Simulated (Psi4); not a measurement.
**One shape, several levels: C2H2BF (SMILES C#CBF)**

Wanted: a comparison of 5 runs (B3LYP/6-31G*, B2PLYP/pcseg-1, PBE0/def2-SVP, TPSS/pcseg-1) of C2H2BF. 

The results are computed with Psi4 1.11.

2 further runs of the same task are left out: 2 set aside as unsound or not needed.

## (1) The molecule

C2H2BF has 6 atoms, charge 0, and is taken as a singlet. As SMILES, `C#CBF`. Geometry: relaxed at PBE0-D4/def2-TZVP.

Bond lengths: C1–C2 1.206 Å, C2–B3 1.520 Å, B3–F4 1.320 Å, C1–H5 1.066 Å, B3–H6 1.195 Å. Angles: C1–C2–B3 177.2°, C2–B3–F4 119.6°, C2–C1–H5 179.5°, C2–B3–H6 122.2°, F4–B3–H6 118.2°.

## (2) Energy and forces at B3LYP/6-31G(d) (spherical functions) (run 1)

Contents of c2h2bf.json:

```json
{
  "schema_name": "qcschema_input",
  "schema_version": 1,
  "molecule": {
    "schema_name": "qcschema_molecule",
    "schema_version": 2,
    "symbols": ["C", "C", "B", "F", "H", "H"],
    "geometry": [-0.03987322, 1.8678053, -2.37822033, 0.00170075, 0.42027509, -0.61831839, 0.04913288, -1.2937065, 1.68525776, 0.12264323, -3.76886978, 1.37761034, -0.07634494, 3.13411078, -3.94499226, 0.0221098, -0.48055735, 3.7915465],
    "molecular_charge": 0,
    "molecular_multiplicity": 1,
    "fix_symmetry": "c1"
  },
  "driver": "gradient",
  "model": {
    "method": "b3lyp",
    "basis": "6-31G*"
  },
  "keywords": {
    "reference": "rks",
    "puream": true,
    "e_convergence": 1e-09,
    "d_convergence": 1e-08,
    "scf_type": "pk",
    "dft_radial_points": 99,
    "dft_spherical_points": 590,
    "scf_properties": ["LOWDIN_CHARGES", "WIBERG_LOWDIN_INDICES", "MULLIKEN_CHARGES"]
  }
}
```

Started as:

```console
psi4 --qcschema c2h2bf.json -n 1 --memory 1600MB
```

stdout:

```text
[...]
  Running in c1 symmetry.
[...]
  Nuclear repulsion =   82.590252347752326
[...]
  Multiplicity = 1
[...]
  Nalpha       = 14
  Nbeta        = 14
[...]
    Number of basis functions: 60
[...]
   @RKS iter   1:  -201.93233781142581   -5.78982e-01   8.94636e-03 DIIS/ADIIS
[...]
   @RKS iter  11:  -202.08940001818323   -1.13687e-12   3.44360e-09 DIIS
[...]
    Orbital Energies [Eh]
    ---------------------
    Doubly Occupied:
       1A    -24.705533     2A    -10.205289     3A    -10.178301
       4A     -6.814980     5A     -1.213863     6A     -0.759729
       7A     -0.590458     8A     -0.543188     9A     -0.489288
      10A     -0.468445    11A     -0.455701    12A     -0.350125
      13A     -0.304603    14A     -0.292725
[...]
  @RKS Final Energy:  -202.08940001818323
   => Energetics <=
    Nuclear Repulsion Energy =             82.5902523477523260
    One-Electron Energy =                -439.4370769892024668
    Two-Electron Energy =                 175.8696781509974869
    DFT Exchange-Correlation Energy =     -21.1122535277305587
    Empirical Dispersion Energy =           0.0000000000000000
    VV10 Nonlocal Energy =                  0.0000000000000000
    Total Energy =                       -202.0894000181832268
[...]
 Multipole Moments:
 ------------------------------------------------------------------------------------
     Multipole            Electronic (a.u.)      Nuclear  (a.u.)        Total (a.u.)
 ------------------------------------------------------------------------------------
 L = 1.  Multiply by 2.5417464519 to convert [e a0] to [Debye]
 Dipole X            :          0.0980736           -0.1124325           -0.0143589
 Dipole Y            :         -3.3473163            3.8390780            0.4917617
 Dipole Z            :          1.2940329           -1.6125021           -0.3184692
 Magnitude           :                                                    0.5860532
[...]
  Mulliken Charges: (a.u.)
   Center  Symbol    Alpha    Beta     Spin     Total
       1     C     3.09503  3.09503  0.00000 -0.19006
       2     C     2.99403  2.99403  0.00000  0.01194
       3     B     2.37893  2.37893  0.00000  0.24215
       4     F     4.60867  4.60867  0.00000 -0.21735
       5     H     0.39823  0.39823  0.00000  0.20353
       6     H     0.52511  0.52511  0.00000 -0.05022
   Total alpha = 14.00000, Total beta = 14.00000, Total charge = -0.00000
  Lowdin Charges: (a.u.)
   Center  Symbol    Alpha    Beta     Spin     Total
[...]
  -Total Gradient:
     Atom            X                  Y                   Z
    ------   -----------------  -----------------  -----------------
       1        0.000302197105    -0.010576599399     0.012796038625
       2       -0.000265399491     0.009856302397    -0.013186228399
       3        0.000180302807    -0.006399740776    -0.000555529229
       4       -0.000218782801     0.007399048826    -0.000089255427
       5        0.000012300718    -0.000636446618     0.000961148125
       6       -0.000011438813     0.000385085907     0.000077268559
[...]
```

The result, in JSON:

```text
{
 "driver": "gradient",
 "model": {
  "method": "b3lyp",
  "basis": "6-31G*"
 },
 "success": true,
 "return_result": [0.0003021971046450666, -0.01057659939922534, 0.01279603862458531, -0.00026539949071182657, 0.009856302397312777, -0.013186228398832045, 0.00018030280729936041, -0.006399740775807378, -0.0005555292294289749, -0.00021878280148597724, 0.007399048826199461, -8.925542707108325e-05, 1.2300717713942776e-05, -0.0006364466177664618, 0.0009611481248534004, -1.1438813264793082e-05, 0.0003850859074521415, 7.726855892792317e-05],
 "properties": {
  "calcinfo_nbasis": 60,
  "calcinfo_nmo": 60,
  "calcinfo_nalpha": 14,
  "calcinfo_nbeta": 14,
  "calcinfo_natom": 6,
  "nuclear_repulsion_energy": 82.59025234775233,
  "return_energy": -202.08940001818323,
  "return_gradient": [0.0003021971046450666, -0.01057659939922534, 0.01279603862458531, -0.00026539949071182657, 0.009856302397312777, -0.013186228398832045, 0.00018030280729936041, -0.006399740775807378, -0.0005555292294289749, -0.00021878280148597724, 0.007399048826199461, -8.925542707108325e-05, 1.2300717713942776e-05, -0.0006364466177664618, 0.0009611481248534004, -1.1438813264793082e-05, 0.0003850859074521415, 7.726855892792317e-05],
  "scf_one_electron_energy": -439.43707698920247,
  "scf_two_electron_energy": 175.8696781509975,
  "scf_xc_energy": -21.11225352773056,
  "scf_dipole_moment": [-0.014358851135670314, 0.49176170463015234, -0.31846917929223384],
  "scf_total_energy": -202.08940001818323,
  "scf_total_gradient": [0.0003021971046450666, -0.01057659939922534, 0.01279603862458531, -0.00026539949071182657, 0.009856302397312777, -0.013186228398832045, 0.00018030280729936041, -0.006399740775807378, -0.0005555292294289749, -0.00021878280148597724, 0.007399048826199461, -8.925542707108325e-05, 1.2300717713942776e-05, -0.0006364466177664618, 0.0009611481248534004, -1.1438813264793082e-05, 0.0003850859074521415, 7.726855892792317e-05],
  "scf_iterations": 11
 }
}
```

Run time: 11 s. Hardware: 1 thread of AMD EPYC 7B13 (Zen 3), shared host; peak memory 0.74 GiB.

## (3) Energy and forces at B3LYP/6-31G(d) (Cartesian functions) (run 2)

Contents of job.py:

```python
import psi4

psi4.set_memory(1600000000)
psi4.set_num_threads(1)
psi4.set_output_file('output.dat', False)

geom = psi4.geometry("""
0 1
C     -0.021100     0.988400    -1.258500
C      0.000900     0.222400    -0.327200
B      0.026000    -0.684600     0.891800
F      0.064900    -1.994400     0.729000
H     -0.040400     1.658500    -2.087600
H      0.011700    -0.254300     2.006400
units angstrom
symmetry c1
""")

psi4.set_options({
    'basis': '6-31G*',
    'puream': False,
    'e_convergence': 1e-09,
    'd_convergence': 1e-08,
    'scf_type': 'pk',
    'dft_radial_points': 99,
    'dft_spherical_points': 590,
})

E, wfn = psi4.gradient('b3lyp', molecule=geom, return_wfn=True)
psi4.oeprop(wfn, 'DIPOLE', 'QUADRUPOLE', 'LOWDIN_CHARGES', title='B3LYP')
print('gradient / Eh bohr^-1')
print(E.np.round(6))
print(f'energy = {wfn.energy():.10f} Eh')
for k, v in sorted(psi4.core.scalar_variables().items()):
    print(f'{k:45s} {v:18.10f}')
```

Started as:

```console
python job.py
```

output.dat:

```text
[...]
  Running in c1 symmetry.
[...]
  Nuclear repulsion =   82.590252321099513
[...]
  Multiplicity = 1
[...]
  Nalpha       = 14
  Nbeta        = 14
[...]
    Number of basis functions: 64
[...]
   @RKS iter   1:  -201.93429515592450   -5.81196e-01   8.59697e-03 DIIS/ADIIS
[...]
   @RKS iter  11:  -202.09277883134030   -9.66338e-13   3.31288e-09 DIIS
[...]
    Orbital Energies [Eh]
    ---------------------
    Doubly Occupied:
       1A    -24.712555     2A    -10.211930     3A    -10.183126
       4A     -6.821308     5A     -1.214229     6A     -0.760124
       7A     -0.590552     8A     -0.543282     9A     -0.489405
      10A     -0.468509    11A     -0.455781    12A     -0.350198
      13A     -0.304775    14A     -0.292905
[...]
  @RKS Final Energy:  -202.09277883134030
   => Energetics <=
    Nuclear Repulsion Energy =             82.5902523210995128
    One-Electron Energy =                -439.4080261825756679
    Two-Electron Energy =                 175.8134602958349717
    DFT Exchange-Correlation Energy =     -21.0884652656991172
    Empirical Dispersion Energy =           0.0000000000000000
    VV10 Nonlocal Energy =                  0.0000000000000000
    Total Energy =                       -202.0927788313402971
[...]
  -Total Gradient:
     Atom            X                  Y                   Z
    ------   -----------------  -----------------  -----------------
       1        0.000292823516    -0.010246161384     0.012459493238
       2       -0.000256617737     0.009541834401    -0.012850035507
       3        0.000163061168    -0.005815682106    -0.000516428184
       4       -0.000202451728     0.006851510251    -0.000194497577
       5        0.000015171819    -0.000737215095     0.001069696691
       6       -0.000012806728     0.000433339253     0.000035194373
[...]
 Multipole Moments:
 ------------------------------------------------------------------------------------
     Multipole            Electronic (a.u.)      Nuclear  (a.u.)        Total (a.u.)
 ------------------------------------------------------------------------------------
 L = 1.  Multiply by 2.5417464519 to convert [e a0] to [Debye]
 Dipole X            :          0.0980418           -0.1124325           -0.0143907
 Dipole Y            :         -3.3461995            3.8390780            0.4928786
 Dipole Z            :          1.2939923           -1.6125021           -0.3185098
 Magnitude           :                                                    0.5870135
 L = 2.  Multiply by 1.3450342976 to convert [e a0^2] to [Debye ang]
 Quadrupole XX       :        -16.1873722            0.1231698          -16.0642024
 Quadrupole XY       :          4.2706764           -4.2716203           -0.0009439
[...]
```

Standard output:

```text
gradient / Eh bohr^-1
[[ 2.9300e-04 -1.0246e-02  1.2459e-02]
 [-2.5700e-04  9.5420e-03 -1.2850e-02]
 [ 1.6300e-04 -5.8160e-03 -5.1600e-04]
 [-2.0200e-04  6.8520e-03 -1.9400e-04]
 [ 1.5000e-05 -7.3700e-04  1.0700e-03]
 [-1.3000e-05  4.3300e-04  3.5000e-05]]
energy = -202.0927788313 Eh
CURRENT ENERGY                                   -202.0927788313
CURRENT REFERENCE ENERGY                         -202.0927788313
DD SOLVATION ENERGY                                 0.0000000000
DFT FUNCTIONAL TOTAL ENERGY                      -202.0927788313
DFT TOTAL ENERGY                                 -202.0927788313
DFT VV10 ENERGY                                     0.0000000000
DFT XC ENERGY                                     -21.0884652657
GRID ELECTRONS ALPHA                               13.9999998871
GRID ELECTRONS BETA                                13.9999998871
GRID ELECTRONS TOTAL                               27.9999997743
NUCLEAR REPULSION ENERGY                           82.5902523211
ONE-ELECTRON ENERGY                              -439.4080261826
PCM POLARIZATION ENERGY                             0.0000000000
PE ENERGY                                           0.0000000000
SCF ITERATION ENERGY                             -202.0927788313
SCF ITERATIONS                                     11.0000000000
SCF TOTAL ENERGY                                 -202.0927788313
TWO-ELECTRON ENERGY                               175.8134602958
XC GRID RADIAL POINTS                              99.0000000000
XC GRID SPHERICAL POINTS                          590.0000000000
XC GRID TOTAL POINTS                           332945.0000000000
```

It took 12 s on 1 thread of AMD EPYC 7B13 (Zen 3), shared host; peak memory 0.78 GiB.

## (4) The energy at B2PLYP/pcseg-1 (density fitting for correlation) (run 3)

Contents of c2h2bf.in:

```
memory 1600 mb

molecule {
  0 1
  C     -0.021100     0.988400    -1.258500
  C      0.000900     0.222400    -0.327200
  B      0.026000    -0.684600     0.891800
  F      0.064900    -1.994400     0.729000
  H     -0.040400     1.658500    -2.087600
  H      0.011700    -0.254300     2.006400
  symmetry c1
}

set {
  puream               true
  e_convergence        1e-09
  d_convergence        1e-08
  scf_type             pk
  dft_radial_points    99
  dft_spherical_points 590
  num_frozen_docc      4
}

energy("b2plyp/pcseg-1")
print_variables()
```

Started as:

```console
psi4 -i c2h2bf.in -o c2h2bf.out -n 1
```

c2h2bf.out:

```text
[...]
  Running in c1 symmetry.
[...]
  Nuclear repulsion =   82.590252321099513
[...]
  Multiplicity = 1
[...]
  Nalpha       = 14
  Nbeta        = 14
[...]
    Number of basis functions: 66
[...]
   @RKS iter   1:  -201.57765026524106   -9.06143e-01   7.18134e-03 ADIIS/DIIS
[...]
   @RKS iter  12:  -201.69541206472428   -5.68434e-13   2.06600e-09 DIIS
[...]
    Orbital Energies [Eh]
    ---------------------
    Doubly Occupied:
       1A    -25.359634     2A    -10.648437     3A    -10.618389
       4A     -7.191266     5A     -1.398243     6A     -0.888943
       7A     -0.695458     8A     -0.641369     9A     -0.589565
      10A     -0.565441    11A     -0.558480    12A     -0.434179
      13A     -0.364773    14A     -0.354661
[...]
  @RKS Final Energy:  -201.69541206472428
   => Energetics <=
    Nuclear Repulsion Energy =             82.5902523210995128
    One-Electron Energy =                -438.9733919018134429
    Two-Electron Energy =                 167.1622849994764977
    DFT Exchange-Correlation Energy =     -12.4745574834868371
    Empirical Dispersion Energy =           0.0000000000000000
    VV10 Nonlocal Energy =                  0.0000000000000000
    Total Energy =                       -201.6954120647242803
[...]
 Multipole Moments:
 ------------------------------------------------------------------------------------
     Multipole            Electronic (a.u.)      Nuclear  (a.u.)        Total (a.u.)
 ------------------------------------------------------------------------------------
 L = 1.  Multiply by 2.5417464519 to convert [e a0] to [Debye]
 Dipole X            :          0.0942442           -0.1124325           -0.0181883
 Dipole Y            :         -3.2228666            3.8390780            0.6162115
 Dipole Z            :          1.3523191           -1.6125021           -0.2601830
 Magnitude           :                                                    0.6691357
[...]
```

Run time: 11 s. Hardware: 1 thread of AMD EPYC 7B13 (Zen 3), shared host; peak memory 0.78 GiB.

Run 4 isn't shown in full; the table further down has it.

## (5) The energy at TPSS/pcseg-1 (run 5)

Contents of input.json:

```json
{
 "schema_name": "qcschema_input",
 "schema_version": 1,
 "molecule": {
  "schema_name": "qcschema_molecule",
  "schema_version": 2,
  "symbols": ["C", "C", "B", "F", "H", "H"],
  "geometry": [-0.03987322, 1.8678053, -2.37822033, 0.00170075, 0.42027509, -0.61831839, 0.04913288, -1.2937065, 1.68525776, 0.12264323, -3.76886978, 1.37761034, -0.07634494, 3.13411078, -3.94499226, 0.0221098, -0.48055735, 3.7915465],
  "molecular_charge": 0,
  "molecular_multiplicity": 1,
  "fix_symmetry": "c1",
  "fix_com": true,
  "fix_orientation": true
 },
 "driver": "energy",
 "model": {
  "method": "tpss",
  "basis": "pcseg-1"
 },
 "keywords": {
  "puream": true,
  "e_convergence": 1e-09,
  "d_convergence": 1e-08,
  "scf_type": "pk",
  "dft_radial_points": 99,
  "dft_spherical_points": 590,
  "scf_properties": ["WIBERG_LOWDIN_INDICES", "MAYER_INDICES", "QUADRUPOLE"]
 }
}
```

Started as:

```console
psi4 --qcschema input.json -n 1 --memory 1600MB
```

stdout:

```text
[...]
  Running in c1 symmetry.
[...]
  Nuclear repulsion =   82.590252347752326
[...]
  Multiplicity = 1
[...]
  Nalpha       = 14
  Nbeta        = 14
[...]
    Number of basis functions: 66
[...]
   @RKS iter   1:  -201.82272300843545   -4.84126e-01   9.89982e-03 ADIIS/DIIS
[...]
   @RKS iter  11:  -202.08125721326766   -6.62226e-12   8.69784e-09 DIIS
[...]
    Orbital Energies [Eh]
    ---------------------
    Doubly Occupied:
       1A    -24.420446     2A    -10.016602     3A     -9.989538
       4A     -6.668057     5A     -1.155604     6A     -0.714711
       7A     -0.553086     8A     -0.503858     9A     -0.449993
      10A     -0.429607    11A     -0.416589    12A     -0.317492
      13A     -0.285053    14A     -0.271557
[...]
  @RKS Final Energy:  -202.08125721326766
   => Energetics <=
    Nuclear Repulsion Energy =             82.5902523477523260
    One-Electron Energy =                -439.0790674561510514
    Two-Electron Energy =                 180.4997484186267798
    DFT Exchange-Correlation Energy =     -26.0921905234956917
    Empirical Dispersion Energy =           0.0000000000000000
    VV10 Nonlocal Energy =                  0.0000000000000000
    Total Energy =                       -202.0812572132676621
[...]
 Multipole Moments:
 ------------------------------------------------------------------------------------
     Multipole            Electronic (a.u.)      Nuclear  (a.u.)        Total (a.u.)
 ------------------------------------------------------------------------------------
 L = 1.  Multiply by 2.5417464519 to convert [e a0] to [Debye]
 Dipole X            :         -1.0817349            1.0661835           -0.0155514
 Dipole Y            :         24.5358159          -24.0063248            0.5294912
 Dipole Z            :         -2.9902355            2.6921038           -0.2981317
 Magnitude           :                                                    0.6078530
 L = 2.  Multiply by 1.3450342976 to convert [e a0^2] to [Debye ang]
 Quadrupole XX       :        -16.8450936            0.1633164          -16.6817772
 Quadrupole XY       :          5.2082060           -5.1703172            0.0378888
[...]
```

The result, in JSON:

```text
{
 "driver": "energy",
 "model": {
  "method": "tpss",
  "basis": "pcseg-1"
 },
 "success": true,
 "return_result": -202.08125721326766,
 "properties": {
  "calcinfo_nbasis": 66,
  "calcinfo_nmo": 66,
  "calcinfo_nalpha": 14,
  "calcinfo_nbeta": 14,
  "calcinfo_natom": 6,
  "nuclear_repulsion_energy": 82.59025234775233,
  "return_energy": -202.08125721326766,
  "scf_one_electron_energy": -439.07906745615105,
  "scf_two_electron_energy": 180.49974841862678,
  "scf_xc_energy": -26.09219052349569,
  "scf_dipole_moment": [-0.015551363787311256, 0.5294911802827293, -0.2981316933075533],
  "scf_total_energy": -202.08125721326766,
  "scf_iterations": 11
 }
}
```

Wall time 28 s (1 thread of AMD EPYC 7B13 (Zen 3), shared host); peak memory 0.92 GiB.

## (6) All runs side by side

| run | level | Cartesian functions | task | energy (Eh) | dipole moment (D) | HOMO energy (eV) | LUMO energy (eV) | wall time |
| --- | --- | --- | --- | --- | --- | --- | --- | --- |
| 1 | B3LYP/6-31G* (spherical functions) | no | gradient | -202.089400 | 1.49 | -7.97 | -1.62 | 11 s |
| 2 | B3LYP/6-31G* (Cartesian functions) | yes | gradient | -202.092779 | 1.49 | -7.97 | -1.63 | 12 s |
| 3 | B2PLYP/pcseg-1 (density fitting for correlation) | no | energy | -201.864754 | – | -9.65 | -0.46 | 11 s |
| 4 | PBE0/def2-SVP | no | energy | -201.707006 | 1.54 | -8.56 | -1.77 | 11 s |
| 5 | TPSS/pcseg-1 | no | energy | -202.081257 | 1.55 | -7.39 | -2.63 | 28 s |

## (7) What came out

| quantity | value |
| --- | --- |
| run 5: total energy | -202.08126 Eh |
| run 5: dipole moment | 1.55 D |
| run 5: HOMO energy | -7.39 eV |
| run 5: LUMO energy | -2.63 eV |
| run 5: HOMO–LUMO gap | 4.76 eV |

What this shows: Over runs 1, 2, 4, 5 the dipole moment (its size) runs from 1.49 D (B3LYP/6-31G*) to 1.55 D (TPSS/pcseg-1). The two ends differ in method and basis. The HOMO–LUMO gap runs from 4.76 eV (TPSS/pcseg-1) to 9.19 eV (B2PLYP/pcseg-1). A double hybrid's value is that of its SCF part. Totals of different functionals can't be ranked against each other. All runs together took 74 s, the longest 28 s.
